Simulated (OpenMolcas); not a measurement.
**Tm²⁺ in Cs2NaYBr6: CASSCF and CASPT2 levels and susceptibility**

Aim: the ligand-field states of Tm²⁺ in this surrounding, its lowest levels with spin-orbit coupling and its magnetic susceptibility.

The numbers are computed with OpenMolcas 26.06 (state-averaged CASSCF and CASPT2, spin-orbit coupling by RASSI with atomic mean-field integrals), except any that are marked as measured or tabulated.

**1. Starting point**

- Species: Tm²⁺ (thulium, Z = 69, 67 electrons)
- Basis: ANO-RCC-VDZP [7s6p4d2f1g], 254 functions with the ligands
- Scalar Hamiltonian: DKH2, point nucleus
- Inactive shells: 1s 2s 2p 3s 3p 3d 4s 4p 4d 5s 5p of the metal, and all ligand shells
- Active space: 13 electrons in 7 orbitals (4f)
- Some configurations of this space: 4f13
- Orbitals: optimised for the highest spin of each parity, averaged over all roots

The outer shells:

4f13
```
4f [↑↓][↑↓][↑↓][↑↓][↑↓][↑↓][↑ ]
```

Tm²⁺ is taken with its 6 nearest bromide ions at 2.879 Å, on the cation site of Cs2NaYBr6 (a = 11.3047 Å). The rest of the host is ab initio model potentials to 7.6 Å, with orthogonalisation functions on the cations behind the ligands, and point charges beyond; the distance is set by hand, nothing relaxes, and no local charge compensation is placed. Ligand basis ANO-RCC-VDZP.

```xyz
15

Tm    0.0000    0.0000    0.0000
Br    2.8790    0.0000    0.0000
Br    0.0000    2.8790    0.0000
Br   -2.8790    0.0000    0.0000
Br    0.0000   -2.8790    0.0000
Br    0.0000    0.0000    2.8790
Br    0.0000    0.0000   -2.8790
Cs    2.8262   -2.8262   -2.8262
Cs   -2.8262    2.8262    2.8262
Cs    2.8262   -2.8262    2.8262
Cs   -2.8262    2.8262   -2.8262
Cs    2.8262    2.8262   -2.8262
Cs   -2.8262   -2.8262    2.8262
Cs    2.8262    2.8262    2.8262
Cs   -2.8262   -2.8262   -2.8262
```

Each step is its own input file, run in one work folder so that later steps find the files of earlier ones. Labels, J, g values, rates, χT and fits are worked out afterwards by a script from the matrices that RASSI stores.

**2. One- and two-electron integrals**

a.inp

```
&GATEWAY
Basis set
Tm.ANO-RCC-VDZP.
Tm1 0.0 0.0 0.0 Angstrom
End of basis
Basis set
Br.ANO-RCC-VDZP.
L1 2.879000 0.000000 0.000000 Angstrom
L2 0.000000 2.879000 0.000000 Angstrom
L3 0.000000 0.000000 2.879000 Angstrom
End of basis
Basis set
Na.EMB-AIMP.Al-Abdalla.7s4p.1s1p.ECP.Cs2NaYBr6.
PseudoCharge
* 3 symmetry-unique lattice sites within 7.6 angstrom
End of basis
Basis set
Cs.EMB-AIMP.Al-Abdalla.0s.0s.ECP.Cs2NaYBr6.
PseudoCharge
* 4 symmetry-unique lattice sites within 7.6 angstrom
End of basis
Basis set
Br.EMB-AIMP.Al-Abdalla.0s.0s.ECP.Cs2NaYBr6.
PseudoCharge
* 12 symmetry-unique lattice sites within 7.6 angstrom
End of basis
Symmetry
XYZ
AngMom=0.0 0.0 0.0
AMFI
RICD
XField
1570 Angstrom 0
* Evjen-weighted lattice charges
&SEWARD
```

Run with:

```bash
OMP_NUM_THREADS=1 MOLCAS_MEM=2457 MOLCAS_PROJECT=a pymolcas a.inp > a.log
```

What it wrote:

```text
Basis set label: TM.ANO-RCC...7S6P4D2F1G.

      Electronic valence basis set:
      ------------------
      Associated Effective Charge  69.000000 au
      Associated Actual Charge     69.000000 au
      Nuclear Model: Point charge

      Shell  nPrim  nBasis  Cartesian Spherical Contaminant
         s      25       7        X
         p      22       6        X
         d      15       4                 X
         f      11       2                 X
         g       4       1                 X
                  Relativistic Douglas-Kroll-Hess integrals:
                    - DKH order of Hamiltonian: 2
                    - DKH order of Properties : 0
                  Atomic mean-field integrals
```

**3. CASSCF: doublets, 7 roots**

a.inp

```
&RASSCF
FileOrb=start.orb
Symmetry=2
Spin=2
nActEl=13 0 0
Inactive=69 66
Ras2=0 7
CIRoot=7 7 1
SDav=7
CIMx=300
Iter=150 100
PrWF=0.3
OrbListing=Nothing
MaxOrb=0
LevShft=1.0
>>> COPY $Project.JobIph JOB001
```

start.orb holds start orbitals that the driver prepared beforehand, or those of the step before.

What it wrote, cut to the lines that bear on the results:

```text
[...]
      Number of active orbitals                  7
[...]
      Spin quantum number                      0.5
[...]
      Active orbitals                            0   7
[...]
      Number of CSFs                             7
      Number of root(s) required                 7
[...]
      Convergence after 17 iterations
[...]
      Natural orbitals and occupation numbers for root  1
      sym 2:   2.000000   2.000000   2.000000   2.000000   1.000000   2.000000   2.000000
      Natural orbitals and occupation numbers for root  2
      sym 2:   2.000000   2.000000   1.000000   2.000000   2.000000   2.000000   2.000000
      Natural orbitals and occupation numbers for root  3
      sym 2:   1.000000   2.000000   2.000000   2.000000   2.000000   2.000000   2.000000
::    RASSCF root number  1 Total energy: -29181.78935270
::    RASSCF root number  2 Total energy: -29181.78935269
::    RASSCF root number  3 Total energy: -29181.78935269
::    RASSCF root number  4 Total energy: -29181.78902289
::    RASSCF root number  5 Total energy: -29181.78902289
::    RASSCF root number  6 Total energy: -29181.78902289
::    RASSCF root number  7 Total energy: -29181.78894432
```

**4. RASSI: spin-orbit coupling between the states**

a.inp

```
&RASSI
NrOfJobIphs=1 7
1 2 3 4 5 6 7
IphNames
JOB001
EJob
SpinOrbit
DIPRint=1.0
SOCoupling=1000.0
Subsets=2
Property=9
'ANGMOM' 1 'ANGMOM' 2 'ANGMOM' 3 'MLTPL  1' 1 'MLTPL  1' 2 'MLTPL  1' 3
'AMFI' 1 'AMFI' 2 'AMFI' 3
SOProperty=3
'ANGMOM' 1 'ANGMOM' 2 'ANGMOM' 3
```

What it wrote, cut to the lines that bear on the results:

```text
SPIN-FREE ENERGIES:
  (Shifted by EMIN (a.u.) =     -29181.7893526959)
 SF State       Relative EMIN(au)   Rel lowest level(eV)    D:o, cm**(-1)
     1             0.0000000000        0.0000000000              0.0000
     2             0.0000000000        0.0000000000              0.0000
     3             0.0000000000        0.0000000000              0.0000
     4             0.0003298023        0.0089743765             72.3832
     5             0.0003298023        0.0089743765             72.3832
     6             0.0003298023        0.0089743765             72.3832
     7             0.0004083782        0.0111125382             89.6287
     Dipole printing threshold changed to   1.00000000E+00
Eigenvalues of complex Hamiltonian:
   -----------------------------------
  (Shifted by EMIN (a.u.) =     -29181.7893526959)
 SO State       Relative EMIN(au)   Rel lowest level(eV)    D:o, cm**(-1)
     1            -0.0171902806        0.0000000000              0.0000
     2            -0.0171902806        0.0000000000              0.0000
     3            -0.0169956889        0.0052951110             42.7080
     4            -0.0169956889        0.0052951110             42.7080
     5            -0.0169956888        0.0052951148             42.7080
     6            -0.0169956888        0.0052951148             42.7080
     7            -0.0168325246        0.0097350373             78.5184
     8            -0.0168325246        0.0097350373             78.5184
     9             0.0230542073        1.0951083050           8832.6442
    10             0.0230542073        1.0951083050           8832.6442
    11             0.0230542074        1.0951083083           8832.6442
[...]
```

These steps took 59 s in all on 1 thread of Arm Neoverse V2, shared host.

States without spin-orbit coupling:

| state | degeneracy | E (cm-1) |
| --- | --- | --- |
| 2T1 | 3 | 0 |
| 2T2 | 3 | 72 |
| 2A2 | 1 | 90 |

With spin-orbit coupling:

```tsv
E (cm-1)	Degeneracy	Label	2S+1	g
0.0	2	Γ6	2	2.66 2.66 2.66
42.7	4	Γ8	2	
78.5	2	Γ7	2	3.43 3.43 3.43
8833	4	Γ8	2	
8887	2	Γ7	2	1.43 1.43 1.43
```

Principal g values are given for doublets only; a zero marks a field direction without first-order Zeeman splitting.

Powder χT (cm³ K/mol): 0.79 at 2 K, 0.97 at 5 K, 1.28 at 10 K, 1.81 at 20 K, 2.38 at 50 K, 2.52 at 100 K, 2.55 at 150 K, 2.56 at 200 K, 2.56 at 250 K, 2.56 at 300 K.

The orbitals of the open shell are 100 to 100 % metal; the Mulliken charge of the metal is +1.37 e.

Stevens parameters of the J = 7/2 multiplet, 79 cm⁻¹ wide (cm⁻¹): B40 = -3.922e-02, B44 = -1.961e-01, B60 = 3.190e-04, B64 = -6.699e-03.

**5. CASPT2: IPEA 0.25, imaginary shift 0.1 (closed shells correlated: 5s 5p of the metal, with ligand shells; the Frozen line counts the rest)**

a.inp

```
>>> COPY JOB001 $Project.JobIph
&CASPT2
Multistate=7 1 2 3 4 5 6 7
NoMult
Frozen=56 51
IPEA=0.25
Imaginary=0.1
MaxIter=60
WThr=0.0 0.3 0.05
PrWF=0.5
NoMix
```

What it wrote:

```text
Orbital specifications:
      -----------------------

      Symmetry species                           1   2
                                                ag  au
      Frozen orbitals                           56  51
      Inactive orbitals                         13  15
      Active orbitals                            0   7
      Secondary orbitals                        60  52
      Deleted orbitals                           0   0
      Number of basis functions                129 125
Type of calculation                        SS-CASPT2
      Fock operator                              state-specific
      IPEA shift                                 0.25
      Real shift                                 0.00
      Imaginary shift                            0.10
      The input orbitals will be transformed to quasi-canonical
Reference energy:      -29181.7893526959
      E2 (Non-variational):      -1.8183275387
      Shift correction:          -0.0020179523
      E2 (Variational):          -1.8203454910
      Total energy:          -29183.6096981868
      Residual norm:              0.0000003271
      Reference weight:           0.65956
      Contributions to the CASPT2 correlation energy
      Active & Virtual Only:         -0.5684157090
      One Inactive Excited:          -0.3340454789
      Two Inactive Excited:          -0.9158663508
Reference energy:      -29181.7893526957
      E2 (Non-variational):      -1.8183428529
      Shift correction:          -0.0020180908
      E2 (Variational):          -1.8203609437
      Total energy:          -29183.6097136394
      Residual norm:              0.0000003297
      Reference weight:           0.65956
      Contributions to the CASPT2 correlation energy
      Active & Virtual Only:         -0.5684201349
      One Inactive Excited:          -0.3340452712
      Two Inactive Excited:          -0.9158774468
::    CASPT2 Root  1     Total energy: -29183.60969819
::    CASPT2 Root  2     Total energy: -29183.60971364
::    CASPT2 Root  3     Total energy: -29183.60968791
::    CASPT2 Root  4     Total energy: -29183.60925246
::    CASPT2 Root  5     Total energy: -29183.60932406
::    CASPT2 Root  6     Total energy: -29183.60923456
::    CASPT2 Root  7     Total energy: -29183.60876422
```

Time for this run: 79 s (1 thread of Arm Neoverse V2, shared host).

SS-CASPT2: lowest energy less the reference's lowest, -1.8203 hartree; reference weights 0.660.

States without spin-orbit coupling:

```csv
state,degeneracy,E (cm-1)
2T1,3,0
2T2,3,94
2A2,1,205
```

With spin-orbit coupling:

```csv
E (cm-1),Degeneracy,Label,2S+1,g
0,2,Γ6,2,2.66 2.66 2.66
57,4,Γ8,2,
150,2,Γ7,2,3.42 3.42 3.42
8840,4,Γ8,2,
8950,2,Γ7,2,1.42 1.42 1.42
```

Powder χT (cm³ K/mol): 0.76 at 2 K, 0.90 at 5 K, 1.13 at 10 K, 1.57 at 20 K, 2.20 at 50 K, 2.44 at 100 K, 2.51 at 150 K, 2.53 at 200 K, 2.55 at 250 K, 2.55 at 300 K.

**6. The methods side by side**

A. CASSCF
B. SS-CASPT2, IPEA 0.25, imaginary shift 0.1 (closed shells correlated: 5s 5p of the metal, with ligand shells; the Frozen line counts the rest)

```
method  ground state  first state of that spin (cm-1)  first gap with spin-orbit (cm-1)  χT at 300 K
     A           2T1                        2T2 72.38                              42.7         2.56
     B           2T1                        2T2 94.28                              56.7         2.55
```

**7. Outcome**

| quantity | value |
| --- | --- |
| method | SS-CASPT2, IPEA 0.25, imaginary shift 0.1 (closed shells correlated: 5s 5p of the metal, with ligand shells; the Frozen line counts the rest) |
| spin-free ground state | 2T1, 3-fold in its orbital part |
| first state of the same spin within the active space | 2T2 at 94.3 cm⁻¹ |
| lowest level | 2-fold Γ6, g = 2.66, 2.66, 2.66 |
| next level | 56.7 cm⁻¹ |
| χT at 300 K | 2.55 cm³ K/mol |
| effective moment at 300 K | 4.52 μB |

Cost by method:

```csv
method,time of its own steps,time with the reference
A. CASSCF,59 s,59 s
"B. SS-CASPT2, IPEA 0.25, imaginary shift 0.1, +5s 5p",79 s,2.3 min
```

Times are of one thread on a shared host.

What this shows: The spin-free ground state (2T1) is 3-fold and keeps the highest spin of the shell. CASPT2 does not keep the components of a term degenerate, and the means are used. 
